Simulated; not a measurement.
# Pr2F3: the cost of one run

Program: an electronic-structure code. Level of theory: DFT PBE, scalar-relativistic, plane waves, PAW; 4f electrons in the core of a trivalent norm-conserving potential. These are calculated values, not measurements.

2 further runs of the same task are left out: 1 that didn't finish, 1 set aside as unsound or not needed.

### 1 The starting structure

Symmetry: P-3m1, No. 164, trigonal system. Conventional cell: a = 3.998 Å, b = 3.998 Å, c = 6.256 Å, α = 90.00°, β = 90.00°, γ = 120.00°. Pr (site symmetry 3m) has 7 F at 2.40 to 2.78 Å in its first shell of neighbours. F (site symmetry 3m) is surrounded by 4 Pr at 2.40 to 2.49 Å. F (site symmetry -3m) has 6 Pr at 2.78 Å in its first shell of neighbours.

As a file:

```
Pr F
1.0
     3.99758    0.00000    0.00000
    -1.99879    3.46201    0.00000
     0.00000    0.00000    6.25581
Pr F
2 3
Cartesian
  1.9988 1.1540 4.7052
  0.0000 2.3080 1.5506
  1.9988 1.1540 2.2198
  0.0000 2.3080 4.0360
  0.0000 0.0000 0.0000
```

A structure generator made this guess: species swapped into a database cell of Nd2O3 (P-3m1, No. 164), with Pr on the Nd sites and F on the O sites. The dimensions are guesses.

### 2 The guess as it stands, on a coarse mesh

Contents of input.yaml:

```yaml
crystal:
  lattice:
    - [3.99758321, 0.0, 0.0]
    - [-1.99879161, 3.46200861, 0.0]
    - [0.0, 0.0, 6.25580863]
  atoms:
    - { symbol: Pr, position: [0.66666667, 0.33333333, 0.75213993] }
    - { symbol: Pr, position: [0.33333333, 0.66666667, 0.24786007] }
    - { symbol: F, position: [0.66666667, 0.33333333, 0.35483715] }
    - { symbol: F, position: [0.33333333, 0.66666667, 0.64516285] }
    - { symbol: F, position: [0.0, 0.0, 0.0] }
basis:
  ecutwfc: 660
kpoints:
  mp_grid: { grid: [6, 6, 4] }
hamiltonian:
  xc: pbe
  pseudopotentials:
    kind: paw
    paw: { Pr: "pseudopotentials/pbe/nc/lanthanide_3plus/Pr.nc.paw" }
scf:
  occupations: { method: gaussian, width: 0.1 }
  lower_state_search: "off"
output:
  forces: true
  stress: true
  eigenvalues: true
```

On the command line:

```sh
$ dft run input.yaml --threads 1 --pin off --max-ram 2560MiB --backend cpu --events-out ev --progress --plain --runs-dir out
```

**Question.** How long does this run take on 1 thread of Intel Xeon at 2.70GHz, shared host, and how much memory does it need?

About 11 s, with a peak of 0.4 GiB.
